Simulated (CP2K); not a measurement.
**C2H10N2Si (SMILES NCC(N)[SiH3]) at PM3**

Aim: the vertical electron affinity of C2H10N2Si at PM3, from 2 runs. 

The results are computed with CP2K 2026.2.

6 further runs of the same task are left out: 2 that didn't finish, 4 set aside as unsound or not needed.

## (1) Starting point

The species is C2H10N2Si (15 atoms), meant as a singlet with charge 0. SMILES: `NCC(N)[SiH3]`. The shape comes from a force field and isn't a relaxed structure. This is one conformer, not always the lowest.

Bond lengths: N1–C2 1.420 Å, C2–C3 1.560 Å, C3–N4 1.408 Å, C3–Si5 1.900 Å, N1–H6 1.096 Å, N1–H7 1.011 Å, C2–H8 1.094 Å, C2–H9 1.132 Å, C3–H10 1.127 Å, N4–H11 1.046 Å, N4–H12 0.989 Å, Si5–H13 1.470 Å, Si5–H14 1.446 Å, Si5–H15 1.488 Å. Some angles: N1–C2–C3 112.3°, C2–C3–N4 112.8°, C2–C3–Si5 114.5°, N4–C3–Si5 112.1°, N1–C2–H8 107.0°, N1–C2–H9 110.1°, C3–C2–H8 108.3°, C3–C2–H9 114.5°, C2–N1–H6 108.3°, C2–N1–H7 108.2°.

## (2) Energy and forces at PM3

Contents of calc.inp:

```
&GLOBAL
  PROJECT calc
  RUN_TYPE ENERGY_FORCE
  PRINT_LEVEL MEDIUM
&END GLOBAL
&FORCE_EVAL
  METHOD Quickstep
  &DFT
    &QS
      METHOD PM3
      EPS_DEFAULT 1.0E-10
      &SE
        &COULOMB
          CUTOFF [angstrom] 50
          RC_RANGE [angstrom] 0
        &END COULOMB
        &EXCHANGE
          CUTOFF [angstrom] 50
          RC_RANGE [angstrom] 0
        &END EXCHANGE
      &END SE
    &END QS
    &POISSON
      PERIODIC NONE
      POISSON_SOLVER ANALYTIC
    &END POISSON
    &SCF
      SCF_GUESS ATOMIC
      EPS_SCF 1.0E-06
      MAX_SCF 100
      ADDED_MOS 2
      &DIAGONALIZATION
        ALGORITHM STANDARD
      &END DIAGONALIZATION
      &MIXING
        METHOD DIRECT_P_MIXING
        ALPHA 0.4
      &END MIXING
    &END SCF
    &PRINT
      &MOMENTS
        PERIODIC F
        REFERENCE COM
        MAX_MOMENT 1
      &END MOMENTS
      &MO ON
        ENERGIES T
        OCCUPATION_NUMBERS T
        NDIGITS 6
        &EACH
          QS_SCF 0
        &END EACH
        ADD_LAST NUMERIC
      &END MO
      &HIRSHFELD OFF
      &END HIRSHFELD
    &END PRINT
  &END DFT
  &SUBSYS
    &CELL
      ABC 15.3 16.3 16.5
      PERIODIC NONE
    &END CELL
    &COORD
      N      6.463650     8.036700    10.233000
      C      7.851850     8.016800     9.936100
      C      8.129550     7.811100     8.415300
      N      7.253850     6.882700     7.821000
      Si     8.252750     9.419200     7.411200
      H      6.051850     8.992700     9.891100
      H      5.994950     7.407600     9.595200
      H      8.282750     7.171500    10.481100
      H      8.358550     8.922900    10.386700
      H      9.156550     7.349700     8.374200
      H      7.186550     5.997500     8.373700
      H      7.498150     6.633400     6.895900
      H      9.305050    10.302500     7.933300
      H      8.508850     9.124800     6.018900
      H      6.972850    10.169200     7.526600
    &END COORD
  &END SUBSYS
  &PRINT
    &FORCES ON
    &END FORCES
  &END PRINT
&END FORCE_EVAL
```

The run is started by

```
OMP_NUM_THREADS=1 cp2k.psmp -i calc.inp -o calc.out
```

Output:

```text
CP2K| version string:                                       CP2K version 2026.2
[...]
 GLOBAL| Method name                                                        CP2K
[...]
 GLOBAL| Run type                                                   ENERGY_FORCE
[...]
                             - Atoms:                                         15
[...]
                             - Spherical basis functions:                     30
[...]
 Number of electrons:                                                         32
[...]
     1 P_Mix/Diag. 0.40E+00    0.0     0.80925342       -20.5424903383 -2.05E+01
[...]
    17 DIIS/Diag.  0.26E-06    0.0     0.00000038       -28.9356216042 -8.03E-12
  *** SCF run converged in    17 steps ***
  Core-core repulsion energy [eV]:                           2492.50430933138659
  Core Hamiltonian energy [eV]:                             -1175.86326037517642
  Two-electron integral energy [eV]:                        -4208.03871111180888
  Electronic energy [eV]:                                   -3279.88261593108109
  Total energy [eV]:                                         -787.37830659969450
  Atomic reference energy [eV]:                               788.12387684113867
  Heat of formation [kcal/mol]:                                17.19325957708375
[...]
 SE_DIPOLE| Moment [Debye]         -1.52042234       0.37843198       1.43694561
 SE_DIPOLE| Derivative [a.u.]       0.00000000       0.00000000       0.00000000
 ENERGY| Total FORCE_EVAL ( QS ) energy [hartree]            -28.935621604191518
 FORCES| Atomic forces [hartree/bohr]
 FORCES|   Atom     x               y               z               |f|
 FORCES|      1 -6.88839262E-02  5.33128545E-02 -2.05494778E-02   8.94960154E-02
 FORCES|      2  3.40263293E-02  8.79162269E-03 -1.94039067E-02   4.01446797E-02
 FORCES|      3  5.95832349E-02  2.12922354E-02  2.77468370E-02   6.90898555E-02
 FORCES|      4 -4.95344573E-02 -5.76567648E-02 -2.97737414E-03   7.60712150E-02
 FORCES|      5 -1.15963808E-02  5.67913947E-04  1.25952071E-02   1.71300267E-02
 FORCES|      6  2.14169510E-02 -4.14936561E-02  2.36315459E-02   5.23341118E-02
 FORCES|      7 -1.46661886E-03 -3.88419318E-03  1.45697892E-02   1.51498080E-02
 FORCES|      8  3.95463106E-03 -8.51838101E-03  6.05204046E-03   1.11726951E-02
 FORCES|      9 -5.02978352E-03 -7.92343359E-03 -1.20103135E-02   1.52422817E-02
 FORCES|     10  2.28697633E-03  7.79890760E-03  9.11596449E-04   8.17827785E-03
 FORCES|     11  4.21547188E-03  2.40600227E-02 -1.45095766E-02   2.84109611E-02
 FORCES|     12  5.38568991E-03  2.98086553E-03 -6.72231908E-03   9.11486637E-03
 FORCES|     13  5.56167808E-03  1.51319049E-03  2.73137803E-03   6.37827833E-03
[...]
```

It took 1.2 s on 1 thread of AMD EPYC 7R43 (Zen 3), shared host; peak memory 0.18 GiB.

## (3) The doublet anion

Contents of run.inp:

```
&force_eval
    method QS
    &dft
        charge -1
        multiplicity 2
        uks T
        ! Quickstep
        &qs
            method PM3
            eps_default 1.0E-10
            &se
                &coulomb
                    cutoff [angstrom] 50
                    rc_range [angstrom] 0
                &end coulomb
                &exchange
                    cutoff [angstrom] 50
                    rc_range [angstrom] 0
                &end exchange
            &end se
        &end qs
        &poisson
            periodic NONE
            poisson_solver ANALYTIC
        &end poisson
        ! SCF settings
        &scf
            scf_guess ATOMIC
            eps_scf 1.0E-06
            max_scf 40
            &ot ON
                minimizer DIIS
                preconditioner FULL_ALL
            &end ot
            &outer_scf
                eps_scf 1.0E-06
                max_scf 10
            &end outer_scf
        &end scf
        &print
            &moments
                periodic F
                reference COM
                max_moment 1
            &end moments
            &mo_cubes
                nlumo 1
                nhomo -1
                write_cube F
            &end mo_cubes
            &hirshfeld OFF
            &end hirshfeld
        &end print
    &end dft
    ! atoms, cell and kinds
    &subsys
        &cell
            abc [angstrom] 15.3 16.3 16.5
            periodic NONE
        &end cell
        &coord
            N      6.463650     8.036700    10.233000
            C      7.851850     8.016800     9.936100
            C      8.129550     7.811100     8.415300
            N      7.253850     6.882700     7.821000
            Si     8.252750     9.419200     7.411200
            H      6.051850     8.992700     9.891100
            H      5.994950     7.407600     9.595200
            H      8.282750     7.171500    10.481100
            H      8.358550     8.922900    10.386700
            H      9.156550     7.349700     8.374200
            H      7.186550     5.997500     8.373700
            H      7.498150     6.633400     6.895900
            H      9.305050    10.302500     7.933300
            H      8.508850     9.124800     6.018900
            H      6.972850    10.169200     7.526600
        &end coord
    &end subsys
    ! extra output
    &print
        &forces ON
        &end forces
    &end print
&end force_eval

&global
    project run
    run_type ENERGY_FORCE
    print_level MEDIUM
&end global
```

The run is started by

```
OMP_NUM_THREADS=1 cp2k.psmp run.inp > run.out
```

Output:

```text
CP2K| version string:                                       CP2K version 2026.2
[...]
 GLOBAL| Method name                                                        CP2K
[...]
 GLOBAL| Run type                                                   ENERGY_FORCE
[...]
                             - Atoms:                                         15
[...]
                             - Spherical basis functions:                     30
[...]
 Number of electrons:                                                         17
[...]
     1 OT DIIS     0.15E+00    0.0     0.14960321       -22.6180394185 -2.26E+01
[...]
    16 OT DIIS     0.15E+00    0.0     0.00000059       -28.9356543139 -1.56E-09
  *** SCF run converged in    16 steps ***
  Core-core repulsion energy [eV]:                           2492.50430933138659
  Core Hamiltonian energy [eV]:                             -1194.83182499527243
  Two-electron integral energy [eV]:                        -4170.10336202480266
  Electronic energy [eV]:                                   -3279.88350600767353
  Total energy [eV]:                                         -787.37919667628705
  Atomic reference energy [eV]:                               788.12387684113867
  Heat of formation [kcal/mol]:                                17.17273392162108
[...]
 SE_DIPOLE| Moment [Debye]          0.77797321       2.43307940      -1.48410508
 SE_DIPOLE| Derivative [a.u.]       0.00000000       0.00000000       0.00000000
 *** WARNING in qs_scf_post_se.F:140 :: Printing of MO cube files not ***
 *** implemented for Semi-Empirical method.                           ***
 ENERGY| Total FORCE_EVAL ( QS ) energy [hartree]            -28.935654313988607
 FORCES| Atomic forces [hartree/bohr]
 FORCES|   Atom     x               y               z               |f|
 FORCES|      1 -7.18730160E-02  5.25190941E-02 -1.45612941E-02   9.01998723E-02
 FORCES|      2  3.98978648E-02  7.89666908E-03 -2.71996237E-02   4.89286882E-02
 FORCES|      3  4.68903462E-02  8.95586622E-03  3.88683719E-02   6.15602342E-02
 FORCES|      4 -4.96542420E-02 -4.96216177E-02 -8.07278122E-04   7.02032790E-02
 FORCES|      5 -5.73909425E-03 -1.22633673E-02  1.95018715E-02   2.37413221E-02
 FORCES|      6  2.21498017E-02 -4.13081277E-02  2.13957892E-02   5.15243139E-02
 FORCES|      7 -4.56875082E-04 -3.01642799E-03  1.13777362E-02   1.17796627E-02
 FORCES|      8  3.56564554E-03 -9.12192853E-03  8.41986417E-03   1.29157857E-02
 FORCES|      9 -5.68186409E-03 -8.28708868E-03 -1.24728070E-02   1.60165644E-02
 FORCES|     10  1.98228824E-03  9.19832992E-03 -2.60749831E-04   9.41311482E-03
 FORCES|     11  6.91924750E-03  1.79973400E-02 -1.45727577E-02   2.41691022E-02
 FORCES|     12  5.99552307E-03  2.62733556E-03 -5.69830725E-03   8.67870350E-03
 FORCES|     13  8.30990307E-03  1.23546334E-02 -4.10639387E-04   1.48949682E-02
[...]
```

Run time: 2.7 s. Hardware: 1 thread of AMD EPYC 7R43 (Zen 3), shared host; peak memory 0.18 GiB.

## (4) Summary of results

Level: PM3.

| quantity | value |
| --- | --- |
| singlet C2H10N2Si: total energy | -28.93562 Eh |
| singlet C2H10N2Si: dipole moment | 2.13 D |
| singlet C2H10N2Si: HOMO energy | -9.05 eV |
| singlet C2H10N2Si: LUMO energy | 0.30 eV |
| singlet C2H10N2Si: HOMO–LUMO gap | 9.35 eV |
| singlet C2H10N2Si: heat of formation at this unrelaxed shape | 17.2 kcal/mol |
| singlet C2H10N2Si: largest force on an atom | 4.602 eV/Å |
| doublet anion: total energy | -28.93565 Eh |
| doublet anion: heat of formation at this unrelaxed shape | 17.2 kcal/mol |
| doublet anion: largest force on an atom | 4.638 eV/Å |
| vertical electron affinity (to the doublet anion) | 0.001 eV |

At fixed nuclei the extra electron is bound by 0.00 eV (0.1 kJ/mol). The largest force (singlet C2H10N2Si) is 4.60 eV/Å: the shape isn't a stationary point for this species at this level. A minimal valence basis can't be trusted even for the sign of an electron affinity.
